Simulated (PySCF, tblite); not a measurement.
# C₅H₉ClO₂: Lewis adducts, NMR shifts

Aim: compute the Lewis adducts, NMR shifts of C₅H₉ClO₂ (`CC(=O)OCCCCl`).

Programs: tblite 0.8.0 and PySCF 2.14.0, with routines of our own; each step states its level. All values are computed. Atoms count from 0.

### 1 The system as given

17 atoms, charge 0, multiplicity 1; geometry from: start built from the parent or by distance geometry.

### 2 Optimising the geometry with GFN2-xTB

What the job is given:

```
{"job": {"kind": "relax", "xc": "GFN2-xTB", "basis": "xTB"}, "charge": 0, "multiplicity": 1}
C      2.646200     0.796400    -0.385300
C      1.635400    -0.155700     0.181000
O      1.841000    -0.799300     1.241100
O      0.530400    -0.208000    -0.597600
C     -0.487100    -1.148800    -0.142100
C     -1.416200    -0.517100     0.880500
C     -2.083700     0.771800     0.408700
Cl    -3.218800     0.470800    -0.901700
H      2.206900     1.799300    -0.396800
H      3.522900     0.816300     0.243100
H      2.899700     0.482400    -1.395900
H     -1.054100    -1.442400    -1.047000
H     -0.042400    -2.062500     0.253100
H     -2.151900    -1.251200     1.188300
H     -0.825000    -0.252600     1.782200
H     -2.661200     1.210700     1.262600
H     -1.356100     1.513700     0.078500
```

The run is started by

```bash
$ OMP_NUM_THREADS=1 python redox_run.py task.json out
```

This one command runs all jobs of the session in turn.

Log:

```text
step      E/eV     max force
  0    -761.50302    3.871
  1    -761.61152    4.036
  2    -761.69752    0.598
  3    -761.70706    0.284
  4    -761.71562    0.305
  5    -761.72017    0.292
  6    -761.72439    0.139
  7    -761.72566    0.088
  8    -761.72637    0.064
  9    -761.72699    0.074
 10    -761.72777    0.086
 11    -761.72858    0.097
 12    -761.72933    0.072
 13    -761.72993    0.066
 14    -761.73041    0.058
 15    -761.73082    0.050
 16    -761.73118    0.041
 17    -761.73149    0.035
 18    -761.73173    0.040
 19    -761.73190    0.033
 20    -761.73203    0.032
 21    -761.73216    0.030
 22    -761.73229    0.029
 23    -761.73239    0.028
 24    -761.73249    0.020
 25    -761.73257    0.023
 26    -761.73263    0.019
 27    -761.73269    0.023
 28    -761.73275    0.021
 29    -761.73283    0.023
 30    -761.73293    0.033
 31    -761.73306    0.032
 32    -761.73320    0.034
 33    -761.73335    0.037
 34    -761.73352    0.033
 35    -761.73372    0.041
 36    -761.73393    0.038
 37    -761.73414    0.050
 38    -761.73437    0.055
 39    -761.73459    0.041
 40    -761.73480    0.033
 41    -761.73494    0.023
 42    -761.73503    0.023
 43    -761.73509    0.022
 44    -761.73513    0.014
 45    -761.73516    0.010
 46    -761.73518    0.009
 47    -761.70351    0.843
 48    -761.72628    0.417
 49    -761.73430    0.263
 50    -761.73523    0.130
 51    -761.73561    0.138
 52    -761.73575    0.054
 53    -761.73580    0.027
 54    -761.73585    0.015
 55    -761.73587    0.019
 56    -761.73589    0.013
 57    -761.73590    0.008
```

Step by step: (not every step is listed) (the energy doesn't fall at every step)

```tsv
step	energy from step 0 (eV)	largest force (eV/Å)
0	0.0000	3.8706
1	-0.1085	4.0365
2	-0.1945	0.5978
3	-0.2040	0.2840
4	-0.2126	0.3053
5	-0.2172	0.2920
6	-0.2214	0.1386
7	-0.2226	0.0883
8	-0.2233	0.0635
12	-0.2263	0.0717
16	-0.2282	0.0413
20	-0.2290	0.0320
24	-0.2295	0.0201
28	-0.2297	0.0210
32	-0.2302	0.0340
36	-0.2309	0.0377
40	-0.2318	0.0329
44	-0.2321	0.0141
48	-0.2233	0.4167
52	-0.2327	0.0540
53	-0.2328	0.0272
54	-0.2328	0.0153
55	-0.2328	0.0186
56	-0.2329	0.0132
57	-0.2329	0.0076
```

Close pairs (by a distance rule), those that changed most:

```tsv
bond	before (Å)	after (Å)	change (Å)
C1–O2	1.257	1.202	-0.055
O3–C4	1.459	1.426	-0.033
C6–H15	1.120	1.089	-0.031
C6–Cl7	1.760	1.786	+0.027
C5–H14	1.110	1.092	-0.018
C4–H11	1.107	1.091	-0.016
C1–O3	1.353	1.339	-0.013
C4–C5	1.519	1.528	+0.009
```

The next job starts from the end point, and lists it.

### 3 Infrared spectrum with GFN2-xTB

What the job is given:

```
{"job": {"kind": "ir", "xc": "GFN2-xTB", "basis": "xTB"}, "charge": 0, "multiplicity": 1}
C      2.629479     0.798967    -0.348162
C      1.624364    -0.171693     0.212093
O      1.746196    -0.787028     1.237419
O      0.552956    -0.257563    -0.586888
C     -0.498087    -1.128692    -0.174882
C     -1.370039    -0.493347     0.907003
C     -2.068677     0.762214     0.413147
Cl    -3.291909     0.361964    -0.825658
H      2.279626     1.812449    -0.161645
H      3.587741     0.657095     0.141345
H      2.721635     0.661500    -1.421480
H     -1.081080    -1.322022    -1.077014
H     -0.063344    -2.059632     0.202479
H     -2.106114    -1.227160     1.236394
H     -0.739188    -0.231080     1.759302
H     -2.597081     1.264592     1.222606
H     -1.361521     1.447119    -0.054604
```

Log:

```text
mode    cm-1     km/mol
  1     -20.9      0.68
  2      37.4      2.43
  3      55.7      5.92
  4      92.2      1.17
  5     129.5      3.72
  6     213.0      6.38
  7     281.2     10.26
  8     362.2      2.34
  9     406.5      5.58
 10     480.9      1.43
 11     585.2     15.62
 12     638.0     18.30
 13     671.9     12.31
 14     797.2     15.19
 15     886.1     16.28
 16     914.0      0.71
 17     958.3      2.48
 18     999.3     14.64
 19    1006.8     34.80
 20    1043.6      6.59
 21    1064.6     32.27
 22    1106.0     12.23
 23    1135.5      1.73
 24    1181.6    182.73
 25    1204.2    259.88
 26    1250.7     13.64
 27    1261.0     22.86
 28    1324.6      1.49
 29    1333.2      1.76
 30    1367.0     42.15
 31    1426.6     12.34
 32    1431.0      2.13
 33    1442.2     12.62
 34    1446.7     10.70
 35    1454.0      9.72
 36    1782.8    427.54
 37    2950.4     16.41
 38    2981.7      0.95
 39    2986.9      0.94
 40    2989.7      4.99
 41    2996.3     23.98
 42    3007.3     14.90
 43    3026.5      4.67
 44    3053.3      2.90
 45    3071.2      8.13
ZPE 352.032  H(298)-E 379.934  G(298)-E 259.111 kJ/mol  S 405.24 J/(mol K)
```

The strongest bands and the atoms that carry them (share of the mass-weighted mode):

```tsv
cm⁻¹	km/mol	atoms
1007	34.8	H10 27 %, H8 25 %, C1 22 %, C0 18 %
1065	32.3	O3 20 %, C4 18 %, H15 16 %
1182	182.7	C1 33 %, H11 15 %
1204	259.9	C1 26 %, O3 15 %, H14 14 %, H15 12 %
1261	22.9	H16 39 %, H15 15 %, C6 13 %, H14 11 %
1367	42.1	H8 27 %, H10 27 %, H9 23 %, C0 21 %
1783	427.5	C1 63 %, O2 35 %
2996	24.0	H11 56 %, H14 27 %
```

### 4 Geometry optimisation at PBE0-D3(BJ)/ma-def2-SVP

The job, as its differences from that of step 3:

```diff
@@ -1,2 +1,2 @@
-{"job": {"kind": "ir", "xc": "GFN2-xTB", "basis": "xTB"}, "charge": 0, "multiplicity": 1}
+{"job": {"xc": "PBE0", "basis": "ma-def2-SVP", "d3": "d3bj", "grid": 1, "kind": "geom"}, "charge": 0, "multiplicity": 1}
 C      2.629479     0.798967    -0.348162
```

Log:

```text
step   0  E = -805.70475530  max force = 0.016451
step   1  E = -805.70596907  max force = 0.002561
step   2  E = -805.70604120  max force = 0.000660
step   3  E = -805.70604487  max force = 0.000299
optimisation converged
```

Wall time 67 s (1 thread of Arm Neoverse V1, shared host); peak memory 0.79 GiB.

The steps of the relaxation:

```tsv
step	energy from step 0 (eV)	largest force component (eV/Å)
0	0.0000	0.8459
1	-0.0330	0.1317
2	-0.0350	0.0339
3	-0.0351	0.0154
```

Close pairs (by a distance rule), those that changed most:

```tsv
bond	before (Å)	after (Å)	change (Å)
C0–H8	1.088	1.101	+0.013
C0–H10	1.086	1.098	+0.012
C4–C5	1.528	1.516	-0.012
C6–Cl7	1.786	1.798	+0.012
C5–H13	1.090	1.102	+0.012
C5–H14	1.092	1.103	+0.011
C0–H9	1.085	1.096	+0.010
C6–H16	1.090	1.098	+0.008
```

The next job starts from the end point, and lists it.

```tsv
at the end point	value
point group (found at 0.08 Å tolerance)	C1
rotational constants (GHz, main isotopes)	3.870, 0.746, 0.698
dipole moment (D)	1.18
```

### 5 Single point (C5H9ClO2): wB97X-D3(BJ)/ma-def2-SVP

Geometry: PBE0-D3(BJ)/ma-def2-SVP.

What the job is given:

```
{"job": {"kind": "sp", "xc": "wB97X", "basis": "ma-def2-SVP", "d3": "d3bj", "grid": 2}, "charge": 0, "multiplicity": 1}
C      2.595354     0.814728    -0.480662
C      1.640744    -0.163505     0.135896
O      1.830498    -0.769268     1.160279
O      0.518578    -0.277565    -0.589304
C     -0.491036    -1.159486    -0.098436
C     -1.357723    -0.493268     0.952219
C     -2.072521     0.752897     0.477123
Cl    -3.266334     0.397570    -0.819506
H      2.225116     1.836683    -0.306501
H      3.581233     0.708190    -0.014576
H      2.660173     0.668323    -1.566983
H     -1.085559    -1.432709    -0.980343
H     -0.016005    -2.059584     0.317551
H     -2.092501    -1.230024     1.314692
H     -0.731250    -0.220836     1.818097
H     -2.635680     1.225024     1.292185
H     -1.372284     1.486979     0.056791
```

Log:

```text
coarse grid: 14808 points
cycle   1  E = -806.0874737595  dE =  1.293e+00  |g| = 9.201e-01  |ddm| = 4.505e+00
cycle   2  E = -806.0401642218  dE =  4.731e-02  |g| = 1.134e+00  |ddm| = 2.431e+00
cycle   3  E = -806.2689271537  dE = -2.288e-01  |g| = 1.258e-01  |ddm| = 1.403e+00
cycle   4  E = -806.2715300992  dE = -2.603e-03  |g| = 6.225e-02  |ddm| = 1.936e-01
cycle   5  E = -806.2722879246  dE = -7.578e-04  |g| = 1.218e-02  |ddm| = 8.686e-02
cycle   6  E = -806.2723267487  dE = -3.882e-05  |g| = 4.181e-03  |ddm| = 2.934e-02
cycle   7  E = -806.2723325310  dE = -5.782e-06  |g| = 1.143e-03  |ddm| = 1.292e-02
final grid: 138552 points
cycle   8  E = -806.3792641960  dE = -3.035e-05  |g| = 7.422e-03  |ddm| = 4.453e-02
cycle   9  E = -806.3792636700  dE =  5.260e-07  |g| = 7.969e-03  |ddm| = 1.336e-02
cycle  10  E = -806.3792745726  dE = -1.090e-05  |g| = 4.476e-04  |ddm| = 6.484e-03
cycle  11  E = -806.3792746090  dE = -3.647e-08  |g| = 2.423e-04  |ddm| = 8.101e-04
cycle  12  E = -806.3792746191  dE = -1.011e-08  |g| = 1.035e-04  |ddm| = 4.542e-04
cycle  13  E = -806.3792746213  dE = -2.146e-09  |g| = 1.516e-05  |ddm| = 1.214e-04
converged SCF energy = -806.3792746213
```

Wall time 14 s (1 thread of Arm Neoverse V1, shared host); peak memory 0.95 GiB.

### 6 Single point (C5H9ClO2): wB97X-D3(BJ)/ma-def2-SVP in dichloromethane

Geometry: PBE0-D3(BJ)/ma-def2-SVP.

The job, as its differences from that of step 5:

```diff
@@ -1,2 +1,2 @@
-{"job": {"kind": "sp", "xc": "wB97X", "basis": "ma-def2-SVP", "d3": "d3bj", "grid": 2}, "charge": 0, "multiplicity": 1}
+{"job": {"kind": "sp", "xc": "wB97X", "basis": "ma-def2-SVP", "d3": "d3bj", "grid": 2, "solvent": "dichloromethane"}, "charge": 0, "multiplicity": 1}
 C      2.595354     0.814728    -0.480662
```

Log:

```text
final grid: 138552 points
cycle   1  E = -806.3893324236  dE = -9.033e-04  |g| = 2.570e-02  |ddm| = 2.757e-01
cycle   2  E = -806.3893716536  dE = -3.923e-05  |g| = 2.721e-02  |ddm| = 6.756e-02
cycle   3  E = -806.3895094275  dE = -1.378e-04  |g| = 4.236e-03  |ddm| = 2.859e-02
cycle   4  E = -806.3895163403  dE = -6.913e-06  |g| = 1.994e-03  |ddm| = 1.375e-02
cycle   5  E = -806.3895176598  dE = -1.319e-06  |g| = 4.922e-04  |ddm| = 4.571e-03
cycle   6  E = -806.3895177385  dE = -7.872e-08  |g| = 1.603e-04  |ddm| = 1.179e-03
cycle   7  E = -806.3895177480  dE = -9.502e-09  |g| = 5.627e-05  |ddm| = 5.429e-04
converged SCF energy = -806.3895177480
```

Run time: 13 s. Hardware: 1 thread of Arm Neoverse V1, shared host; peak memory 1.1 GiB.

### 7 Relaxing the molecule with GFN2-xTB

This step treats C₆H₁₂ClO₂−, `CC(C)([O-])OCCCCl`.

What the job is given:

```
{"job": {"kind": "relax", "xc": "GFN2-xTB", "basis": "xTB"}, "charge": -1, "multiplicity": 1}
C      2.611600     0.808600    -0.485900
C      1.630000    -0.154900     0.112900
O      1.847900    -0.776900     1.163500
O      0.516100    -0.262900    -0.609900
C     -0.494300    -1.163300    -0.087100
C     -1.368700    -0.495000     0.943400
C     -2.072100     0.758700     0.466100
Cl    -3.254900     0.406600    -0.814500
H      2.234100     1.829800    -0.307700
H      3.571900     0.705500    -0.009300
H      2.653300     0.664400    -1.573900
H     -1.094000    -1.439400    -0.980500
H     -0.027200    -2.057200     0.334100
H     -2.085100    -1.231900     1.305800
H     -0.738700    -0.203900     1.818600
H     -2.642000     1.226900     1.313200
H     -1.371100     1.493200     0.059800
C      2.237100    -1.313100    -0.701200
H      3.332300    -1.376800    -0.502800
H      1.771800    -2.266800    -0.420700
H      2.070500    -1.099600    -1.776400
```

Log:

```text
step      E/eV     max force
  0    -862.54513    9.771
  1    -864.93331    4.670
  2    -865.55884    2.208
  3    -865.87627    1.302
  4    -866.05151    1.490
  5    -866.23668    1.220
  6    -866.34554    0.679
  7    -866.41263    0.701
  8    -866.44977    0.504
  9    -866.47222    0.485
 10    -866.48515    0.318
 11    -866.49682    0.271
 12    -866.50888    0.314
 13    -866.52148    0.357
 14    -866.53257    0.311
 15    -866.54058    0.243
 16    -866.54626    0.227
 17    -866.55187    0.260
 18    -866.55804    0.310
 19    -866.56347    0.255
 20    -866.56748    0.158
 21    -866.57043    0.152
 22    -866.57315    0.200
 23    -866.57651    0.257
 24    -866.58021    0.231
 25    -866.58327    0.145
 26    -866.58557    0.121
 27    -866.58782    0.156
 28    -866.59072    0.194
 29    -866.59455    0.192
 30    -866.59883    0.161
 31    -866.60286    0.174
 32    -866.60674    0.211
 33    -866.61097    0.210
 34    -866.61526    0.147
 35    -866.61927    0.130
 36    -866.62311    0.150
 37    -866.62730    0.192
 38    -866.63203    0.201
 39    -866.63645    0.157
 40    -866.63995    0.135
 41    -866.64323    0.160
 42    -866.64685    0.176
 43    -866.65050    0.142
 44    -866.65353    0.147
 45    -866.65565    0.131
 46    -866.65792    0.104
 47    -866.66062    0.104
 48    -866.66253    0.081
 49    -866.66383    0.066
 50    -866.66455    0.063
 51    -866.66521    0.064
 52    -866.66590    0.058
 53    -866.66656    0.059
 54    -866.66714    0.048
 55    -866.66777    0.057
 56    -866.66856    0.056
 57    -866.66952    0.060
 58    -866.67051    0.070
 59    -866.67146    0.072
 60    -866.67242    0.071
 61    -866.67338    0.086
 62    -866.67427    0.089
 63    -866.67506    0.072
 64    -866.67581    0.075
 65    -866.67645    0.055
 66    -866.67688    0.037
 67    -866.67711    0.036
 68    -866.67730    0.032
 69    -866.67753    0.035
 70    -866.67786    0.044
 71    -866.67828    0.049
 72    -866.67873    0.054
 73    -866.67923    0.047
 74    -866.67980    0.056
 75    -866.68043    0.063
 76    -866.68110    0.053
 77    -866.68172    0.047
 78    -866.68224    0.046
 79    -866.68265    0.037
 80    -866.68297    0.036
 81    -866.68321    0.028
 82    -866.68336    0.023
 83    -866.68345    0.021
 84    -866.68350    0.017
 85    -866.68354    0.015
 86    -866.68357    0.015
 87    -866.68360    0.016
 88    -866.68363    0.014
 89    -866.68366    0.015
 90    -866.68370    0.016
 91    -866.68374    0.015
 92    -866.68378    0.014
 93    -866.68383    0.015
 94    -866.68390    0.017
 95    -866.68398    0.019
 96    -866.68407    0.023
 97    -866.68415    0.020
 98    -866.68423    0.018
 99    -866.68431    0.019
100    -866.68440    0.021
101    -866.68448    0.020
102    -866.68454    0.019
103    -866.68460    0.018
104    -866.68463    0.013
105    -866.68466    0.009
```

Hardware: 1 thread of Arm Neoverse V1, shared host.

Relaxation path: (not every step is listed)

```tsv
step	energy from step 0 (eV)	largest force (eV/Å)
0	0.0000	9.7709
1	-2.3882	4.6704
2	-3.0137	2.2082
3	-3.3311	1.3018
4	-3.5064	1.4901
5	-3.6916	1.2203
6	-3.8004	0.6790
7	-3.8675	0.7015
8	-3.9046	0.5041
17	-4.0067	0.2599
26	-4.0404	0.1210
35	-4.0741	0.1300
44	-4.1084	0.1471
53	-4.1214	0.0587
62	-4.1291	0.0888
71	-4.1332	0.0491
80	-4.1378	0.0361
89	-4.1385	0.0154
98	-4.1391	0.0178
100	-4.1393	0.0208
101	-4.1394	0.0199
102	-4.1394	0.0193
103	-4.1395	0.0175
104	-4.1395	0.0127
105	-4.1395	0.0094
```

Distances of close pairs at the start and the end, largest changes first:

```tsv
bond	before (Å)	after (Å)	change (Å)
C1–O3	1.332	1.578	+0.245
O3–C4	1.451	1.381	-0.070
C0–C1	1.500	1.563	+0.062
C1–O2	1.240	1.276	+0.035
C6–H15	1.123	1.091	-0.032
C4–C5	1.508	1.540	+0.032
C17–H18	1.115	1.089	-0.026
C1–C17	1.540	1.565	+0.025
```

The final coordinates are the input of the step that follows.

### 8 Vibrational analysis with GFN2-xTB

What the job is given:

```
{"job": {"kind": "ir", "xc": "GFN2-xTB", "basis": "xTB"}, "charge": -1, "multiplicity": 1}
C      2.241793     0.949626    -0.406260
C      1.693673    -0.451535     0.015328
O      1.505684    -0.629493     1.264286
O      0.369382    -0.489669    -0.841095
C     -0.648081    -1.220541    -0.259513
C     -1.286107    -0.466874     0.921729
C     -1.831048     0.866283     0.479372
Cl    -3.388445     0.697784    -0.387401
H      1.650516     1.722698     0.079805
H      3.276274     1.041711    -0.078767
H      2.182004     1.072502    -1.484950
H     -1.396927    -1.419086    -1.043998
H     -0.277303    -2.186931     0.120725
H     -2.048215    -1.074647     1.416126
H     -0.438398    -0.288224     1.597718
H     -2.037970     1.538328     1.313234
H     -1.135997     1.322919    -0.226117
C      2.570002    -1.537957    -0.692335
H      3.565682    -1.530495    -0.251033
H      2.125006    -2.517153    -0.527856
H      2.636917    -1.347320    -1.761401
```

Log:

```text
mode    cm-1     km/mol
  1      30.6      6.44
  2      55.4      5.46
  3      67.0      2.60
  4     143.1      7.17
  5     155.1      1.20
  6     180.6     10.67
  7     198.7      1.54
  8     270.1     13.06
  9     304.9      1.02
 10     329.2      0.26
 11     368.2     14.22
 12     397.9     10.79
 13     466.3     35.99
 14     502.0     58.93
 15     520.6     87.22
 16     597.5     99.01
 17     645.8     12.90
 18     794.7     54.00
 19     809.8     23.62
 20     853.0     17.63
 21     897.7      5.27
 22     945.2      3.03
 23     962.8      8.77
 24    1023.1      2.91
 25    1034.5    122.77
 26    1061.8     94.93
 27    1090.6    114.81
 28    1100.1     36.82
 29    1111.0     10.89
 30    1142.0     39.25
 31    1184.5     81.81
 32    1252.6     28.39
 33    1265.5      9.97
 34    1306.8     52.76
 35    1335.0      2.38
 36    1342.2     14.85
 37    1351.0      1.81
 38    1397.8    386.91
 39    1420.0     33.76
 40    1434.5     15.30
 41    1463.1     10.30
 42    1484.9      0.46
 43    1493.9     12.21
 44    1497.9      0.24
 45    1510.2      4.96
 46    2813.5    130.06
 47    2841.2    128.21
 48    2882.9     80.09
 49    2952.5     63.61
 50    2968.0     28.37
 51    2987.6      4.79
 52    2993.0      1.52
 53    2998.6     33.20
 54    3001.6    182.37
 55    3011.0    118.42
 56    3015.9     94.90
 57    3017.6     33.08
ZPE 444.308  H(298)-E 476.588  G(298)-E 348.476 kJ/mol  S 429.69 J/(mol K)
```

Which atoms move in the most intense modes:

```tsv
cm⁻¹	km/mol	atoms
598	99.0	C1 18 %, O2 15 %, O3 13 %
1034	122.8	H14 16 %, C4 13 %
1091	114.8	C1 46 %, H19 11 %
1398	386.9	C1 46 %, O2 23 %
2814	130.1	H12 51 %, H11 39 %
2841	128.2	H11 51 %, H12 42 %
3002	182.4	H9 54 %, H18 35 %
3011	118.4	H10 78 %, H20 14 %
```

(Continued in part 2 of 4.)
